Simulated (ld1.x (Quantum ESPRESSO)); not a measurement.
# Pseudopotential generation for lutetium: TM, PBE

Aim: build the potential from the settings below, then test how well it stands in for the atom: other configurations, scattering, ghost states and the plane-wave cutoff that it needs.

The numbers are computed with ld1.x (Quantum ESPRESSO) 7.5 (PBE, scalar-relativistic, spin-unpolarised reference atom).

## 1. The design

Typed settings, in words:

| Item | Value |
| --- | --- |
| element | lutetium (Lu, Z = 71) |
| type | norm-conserving Troullier–Martins (Kleinman–Bylander form) |
| frozen core | [Xe] |
| valence charge | 17 |
| reference configuration | 4f14 5d1.5 6s1.5 6p0 |
| partial waves | 6s (bound): rc 3.35 bohr; 6p (bound, empty): rc 4.15 bohr; 5d (bound): rc 3.15 bohr; 4f (bound): rc 0.70 bohr |
| local potential | all-electron potential smoothed inside 1.00 bohr (lloc = -1) |
| core correction | a·sin(br)/r model core, default radius (core density twice the valence density) |

The nodes and maxima of the atom's own shells, from an earlier all-electron run, set the scale for the radii.

All-electron outer shells of the reference configuration (PBE, scalar-relativistic, ld1.x):

```json
{"shell": "5s", "level (eV)": "-60.50", "outermost node (bohr)": "0.57", "outermost maximum (bohr)": "1.04"}
{"shell": "5p", "level (eV)": "-31.15", "outermost node (bohr)": "0.61", "outermost maximum (bohr)": "1.19"}
{"shell": "4f", "level (eV)": "-9.09", "outermost node (bohr)": "–", "outermost maximum (bohr)": "0.47"}
{"shell": "6s", "level (eV)": "-4.52", "outermost node (bohr)": "1.42", "outermost maximum (bohr)": "3.08"}
{"shell": "5d", "level (eV)": "-1.51", "outermost node (bohr)": "0.68", "outermost maximum (bohr)": "1.87"}
{"shell": "6p", "level (eV)": "-1.31", "outermost node (bohr)": "1.74", "outermost maximum (bohr)": "4.37"}
```

## 2. Generation

Lu.in

```
 &input
   title='Lu', zed=71., rel=1, dft='PBE', iswitch=3,
   config='[Xe] 4f14 5d1.5 6s1.5 6p0',
   nld=4, rlderiv=4.50, eminld=-3.0, emaxld=5.0, deld=0.02
 /
 &inputp
   pseudotype=2, tm=.true., lloc=-1, rcloc=1.00,
   nlcc=.true.,
   file_pseudopw='Lu.UPF', file_wfcaegen='ae.wfc', file_wfcncgen='nc.wfc', file_beta='beta', file_chi='chi'
 /
4
6S  1  0   1.50   0.00  3.35  3.35  0.0
6P  2  1   0.00   0.00  4.15  4.15  0.0
5D  3  2   1.50   0.00  3.15  3.15  0.0
4F  4  3  14.00   0.00  0.70  0.70  0.0
 &test
   configts(1)='4f14 5d1.5 6s1.5 6p0'
 /
```

On the command line:

```bash
$ ld1.x < Lu.in > Lu.out
```

Output in Lu.out (without the banner and most projector matrices):

```text
     Program LD1 v.7.5
     --------------------------- All-electron run ----------------------------

     Lu
     scalar relativistic calculation

     atomic number is 71.00
     dft =PBE   lsd =0 sic =0 latt =0  beta=0.20 tr2=1.0E-14
     Exchange-correlation= PBE
                           (   1   4   3   4   0   0   0)
     mesh =1271 r(mesh) = 100.71756 a.u. xmin = -7.00 dx = 0.01250
     1 Ry =  13.60569312 eV, c = 137.03599908

     n l     nl                  e(Ry)          e(Ha)          e(eV)
     1 0     1S 1( 2.00)     -4648.5000     -2324.2500    -63246.0639
     2 0     2S 1( 2.00)      -791.2460      -395.6230    -10765.4497
     2 1     2P 1( 6.00)      -696.0163      -348.0082     -9469.7847
     3 0     3S 1( 2.00)      -179.2858       -89.6429     -2439.3082
     3 1     3P 1( 6.00)      -150.7138       -75.3569     -2050.5661
     4 0     4S 1( 2.00)       -35.6606       -17.8303      -485.1872
     4 1     4P 1( 6.00)       -26.2872       -13.1436      -357.6556
     3 2     3D 1(10.00)      -116.4377       -58.2188     -1584.2150
     5 0     5S 1( 2.00)        -4.4465        -2.2233       -60.4980
     5 1     5P 1( 6.00)        -2.2894        -1.1447       -31.1482
     4 2     4D 1(10.00)       -14.0666        -7.0333      -191.3865
     4 3     4F 1(14.00)        -0.6681        -0.3340        -9.0893
     5 2     5D 1( 1.50)        -0.1107        -0.0554        -1.5065
     6 0     6S 1( 1.50)        -0.3323        -0.1661        -4.5207
     6 1     6P 1( 0.00)        -0.0965        -0.0483        -1.3131

     final scf error:  8.8E-15 reached in  36 iterations

     Etot =  -29126.588831 Ry,  -14563.294415 Ha, -396287.429349 eV

     Ekin =   31830.816234 Ry,   15915.408117 Ha,  433080.317534 eV
     Encl =  -71783.421834 Ry,  -35891.710917 Ha, -976663.208788 eV
     Eh   =   11426.350890 Ry,    5713.175445 Ha,  155463.423728 eV
     Exc  =    -600.334121 Ry,    -300.167061 Ha,   -8167.961824 eV

     normalization and overlap integrals

     s(1S/1S) =  1.000000  <r> =   0.0193  <r2> =    0.0005  r(max) =   0.0121
     s(2S/2S) =  1.000000  <r> =   0.0818  <r2> =    0.0079  r(max) =   0.0689
     s(2P/2P) =  1.000000  <r> =   0.0729  <r2> =    0.0065  r(max) =   0.0564
     s(3S/3S) =  1.000000  <r> =   0.2126  <r2> =    0.0517  r(max) =   0.1969
     s(3P/3P) =  1.000000  <r> =   0.2123  <r2> =    0.0523  r(max) =   0.1920
     s(4S/4S) =  1.000000  <r> =   0.4779  <r2> =    0.2579  r(max) =   0.4437
     s(4P/4P) =  1.000000  <r> =   0.5078  <r2> =    0.2935  r(max) =   0.4664
     s(3D/3D) =  1.000000  <r> =   0.1925  <r2> =    0.0434  r(max) =   0.1572
     s(5S/5S) =  1.000000  <r> =   1.1719  <r2> =    1.5477  r(max) =   1.0380
     s(5P/5P) =  1.000000  <r> =   1.3973  <r2> =    2.2278  r(max) =   1.1910
     s(4D/4D) =  1.000000  <r> =   0.5475  <r2> =    0.3480  r(max) =   0.4782
     s(4F/4F) =  1.000000  <r> =   0.7254  <r2> =    0.7040  r(max) =   0.4664
     s(5D/5D) =  1.000000  <r> =   3.0647  <r2> =   12.2580  r(max) =   1.8679
     s(6S/6S) =  1.000000  <r> =   3.6900  <r2> =   15.5725  r(max) =   3.0797
     s(6P/6P) =  1.000000  <r> =   5.5315  <r2> =   35.7303  r(max) =   4.3702

     ------------------------ End of All-electron run ------------------------

     --------------------- Generating NC pseudopotential ---------------------

      Generating local potential from pseudized AE potential:
      Matching radius rcloc =   1.0000

      Local pseudo, rcloc= 1.012 Estimated cut-off energy=    24.24 Ry

      Computing core charge for nlcc:

       r > 0.57 : true rho core
       r < 0.57 : rho core = a sin(br)/r    a= 103.33  b=   4.33

      Integrated core pseudo-charge :  28.33

      Wfc   6S  rcut= 3.361  Using Troullier-Martins method

      Wfc   6P  rcut= 4.105  Using Troullier-Martins method

      Wfc   5D  rcut= 3.118  Using Troullier-Martins method

      Wfc   4F  rcut= 0.696  Using Troullier-Martins method

     ------------------- End of pseudopotential generation -------------------

     [... the all-electron block is printed once more ...]


     Computing logarithmic derivative in   4.50906
     Computing logarithmic derivative in   4.50906
     Computing the partial wave expansion
     R is outside the sphere for l=    0 j= 0.00
     R is outside the sphere for l=    1 j= 0.00
     R is outside the sphere for l=    2 j= 0.00
     R is outside the sphere for l=    3 j= 0.00

     ---------------------- Testing the pseudopotential ----------------------

     Lu
     scalar relativistic calculation

     atomic number is 71.00   valence charge is 17.00
     dft =PBE   lsd =0 sic =0 latt =0  beta=0.20 tr2=1.0E-14
     mesh =1271 r(mesh) = 100.71756 xmin = -7.00 dx = 0.01250

     n l     nl             e AE (Ry)        e PS (Ry)    De AE-PS (Ry)
     4 3     4F   1(14.00)       -0.66805       -0.66744       -0.00061
     3 2     5D   1( 1.50)       -0.11073       -0.11073       -0.00000
     1 0     6S   1( 1.50)       -0.33227       -0.33227        0.00000
     2 1     6P   1( 0.00)       -0.09651       -0.09651       -0.00000

     eps = 4.1E-15  iter = 10

     Etot =  -29126.588831 Ry,  -14563.294415 Ha, -396287.429349 eV
     Etotps =  -376.573622 Ry,    -188.286811 Ha,   -5123.545136 eV

     Ekin =     736.559755 Ry,     368.279878 Ha,   10021.405995 eV
     Encl =    -901.009722 Ry,    -450.504861 Ha,  -12258.861779 eV
     Ehrt =     285.319541 Ry,     142.659771 Ha,    3881.970121 eV
     Ecxc =    -143.500404 Ry,     -71.750202 Ha,   -1952.422454 eV
     (Ecc =     -85.166349 Ry,     -42.583174 Ha,   -1158.747207 eV)
     Epseu=    -353.942793 Ry,    -176.971396 Ha,   -4815.637019 eV

     ---------------------- End of pseudopotential test ----------------------
```

Run time: 2.1 s. Hardware: 1 thread of Neoverse-V2, shared host. (Generation and the later configuration tests together.)

Partial waves on a coarse radial grid (AE all-electron, PS pseudo):

```csv
r (bohr),6s AE,6s PS,6p AE,6p PS
0.208,-0.0588,0.0186,-0.0371,0.0017
0.415,0.1493,0.0386,0.1003,0.0067
0.622,-0.0881,0.0616,-0.0163,0.0152
0.830,-0.2511,0.0893,-0.1372,0.0274
1.038,-0.2389,0.1235,-0.1794,0.0434
1.245,-0.1240,0.1655,-0.1583,0.0634
1.453,0.0272,0.2169,-0.1012,0.0876
1.660,0.1746,0.2768,-0.0286,0.1161
1.868,0.3020,0.3433,0.0477,0.1488
2.075,0.4025,0.4109,0.1204,0.1850
2.282,0.4774,0.4734,0.1867,0.2239
2.490,0.5295,0.5245,0.2455,0.2643
2.698,0.5622,0.5597,0.2963,0.3042
2.905,0.5791,0.5785,0.3391,0.3416
3.113,0.5833,0.5833,0.3748,0.3751
3.320,0.5774,0.5774,0.4033,0.4031
3.528,0.5636,0.5636,0.4255,0.4254
3.735,0.5438,0.5438,0.4416,0.4416
3.943,0.5195,0.5195,0.4526,0.4526
4.150,0.4923,0.4923,0.4589,0.4589
4.358,0.4632,0.4632,0.4610,0.4610
4.565,0.4332,0.4332,0.4597,0.4597
4.773,0.4030,0.4030,0.4554,0.4554
4.980,0.3733,0.3733,0.4488,0.4488
5.188,0.3444,0.3444,0.4402,0.4402
5.395,0.3168,0.3168,0.4301,0.4301
```

(Continued in part 2 of 2.)
